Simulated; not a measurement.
# Si3Te: a trial structure relaxed, part 3 of 4

Where does Si3Te go from the start given, TiAl3 (D0_22) type (I4/mmm, No. 139)?

DFT PBE, scalar-relativistic, plane waves, PAW.

### 4 Changed: ecutwfc 58.8 Ry, pseudopotentials.kind paw, pseudopotentials.source jth

Contents of input.yaml:

```yaml
crystal:
  lattice:
    - [-1.9481104817, 1.9481104817, 5.1523099116]
    - [1.9481104817, -1.9481104817, 5.1523099116]
    - [1.9481104817, 1.9481104817, -5.1523099116]
  atoms:
    - { symbol: Si, position: [0.5, 0.5, 0.0] }
    - { symbol: Si, position: [0.25, 0.75, 0.5] }
    - { symbol: Si, position: [0.75, 0.25, 0.5] }
    - { symbol: Te, position: [0.0, 0.0, 0.0] }
basis:
  ecutwfc: "58.8 Ry"
kpoints:
  mp_grid: { grid: [16, 16, 16] }
hamiltonian:
  xc: pbe
  pseudopotentials: { kind: paw, source: jth }
scf:
  occupations: { method: gaussian, width: 0.1 }
output:
  forces: true
  eigenvalues: true
  stress: true
```

Launch:

```sh
> dft run input.yaml --threads 1 --pin off --max-ram 2560MiB --backend cpu --events-out ev --progress --plain --runs-dir out
```

The program printed, shortened:

```text
Warning: <dir> the checks of this Si dataset prove no rule for summing its radial tables, as where they were carried onto another mesh than they were made on, and Gregory's rule is taken, under which a leading mesh point left out moves its sums only by what lay on the interval it spanned. [...]
Warning: <dir> the checks of this Te dataset prove no rule for summing its radial tables, as where they were carried onto another mesh than they were made on, and Gregory's rule is taken, under which a leading mesh point left out moves its sums only by what lay on the interval it spanned. [...]
Warning: RAYON_NUM_THREADS=1 ignored (pool sized by the plan → 1); use --threads N
[...]
Pseudopotentials: kind: paw
[...]
Free energy (F): -6837.734816 eV
[...]
E sigma→0 (E₀):  -6837.729607 eV
Entropy (-TS):   -0.010417 eV (-2.604 meV/atom)
Fermi energy:    8.834050 eV
[...]
--- Forces (eV/Å), atoms counted from 1 ---
  atom   1  Si     0.00000000    -0.00000000     0.00000000
  atom   2  Si    -0.00000000     0.00000000    -0.00000000
  atom   3  Si     0.00000000     0.00000000     0.00000000
  atom   4  Te     0.00000000     0.00000000     0.00000000
[...]
--- Stress (GPa, compression-positive) ---
        0.180031      -0.000000      -0.000000
       -0.000000       0.180031       0.000000
       -0.000000       0.000000       0.243424
  P = ⅓ Tr σ = 0.2012 GPa (2.012 kbar)
--- Band table (eV; the first three rows and the last of 349) ---
  k-point 0: bands = ["-5.4653", "-0.2574", "2.3544", "4.3001", "4.9782", "4.9782", "6.2039", "6.8598", "6.8598", "8.7703", "8.9255", "13.3685", "13.3685"]
[...]
```

Run time: 40 s. Hardware: 1 thread of Arm Neoverse V2, shared host; peak memory 1 GiB.

```tsv
run	ending	energy change	pressure (GPa)	gap (eV)	force (eV/Å)	cycles	time
step 3	converged	-	0.0	0.00	0.00	-	3.6 min
variant	converged	not comparable	0.2	0.00	0.00	7	40 s
```

After a change of potentials the difference of the totals has no physical meaning; pressure, gap, moments and forces, where computed, barely move.

### 5 Reference for the rattle test

Contents of input.yaml:

```yaml
crystal:
  lattice:
    - [-3.8962209634, 3.8962209634, 0.0]
    - [3.8962209634, 3.8962209634, 0.0]
    - [1.9481104817, -1.9481104817, -5.1523099116]
  atoms:
    - { symbol: Si, position: [0.0, 0.5, 0.0] }
    - { symbol: Si, position: [0.5, 0.0, 0.0] }
    - { symbol: Si, position: [0.5, 0.25, 0.5] }
    - { symbol: Si, position: [0.0, 0.75, 0.5] }
    - { symbol: Si, position: [1.0, 0.25, 0.5] }
    - { symbol: Si, position: [0.5, 0.75, 0.5] }
    - { symbol: Te, position: [0.5, 0.5, 0.0] }
    - { symbol: Te, position: [0.0, 0.0, 0.0] }
basis:
  ecutwfc: 420
kpoints:
  mp_grid: { grid: [6, 4, 6] }
hamiltonian:
  xc: pbe
scf:
  occupations: { method: gaussian, width: 0.1 }
output:
  forces: true
  stress: true
  eigenvalues: true
```

Launch:

```sh
> dft run input.yaml --threads 1 --pin off --max-ram 2560MiB --backend cpu --events-out ev --progress --plain --runs-dir out
```

The program printed, shortened:

```text
[...]
SCF converged after 6 iterations
Free energy (F): -17769.042671 eV
[...]
E sigma→0 (E₀):  -17769.033458 eV
Entropy (-TS):   -0.018426 eV (-2.303 meV/atom)
Fermi energy:    9.983820 eV
[...]
--- Forces (eV/Å), atoms counted from 1 ---
  atom   1  Si     0.00000000     0.00000000     0.00000000
  atom   2  Si     0.00000000     0.00000000     0.00000000
  atom   3  Si    -0.00000000    -0.00000000     0.00000000
[...]
  atom   5  Si     0.00000000    -0.00000000    -0.00000000
  atom   6  Si     0.00000000    -0.00000000     0.00000000
  atom   7  Te    -0.00000000    -0.00000000    -0.00000000
  atom   8  Te     0.00000000    -0.00000000    -0.00000000
[...]
--- Stress (GPa, compression-positive) ---
       -0.994067       1.064227      -0.000000
        1.064227      -0.994067       0.000000
       -0.000000       0.000000       2.205105
  P = ⅓ Tr σ = 0.0723 GPa (0.723 kbar)
--- Band table (eV; the first three rows and the last of 39) ---
[...]
```

It took 11 s on 1 thread of Arm Neoverse V2, shared host; peak memory 0.47 GiB.

The cell is 2 times the relaxed one, so that distortions of longer period can show.

(Part 3 of 4 ends here.)
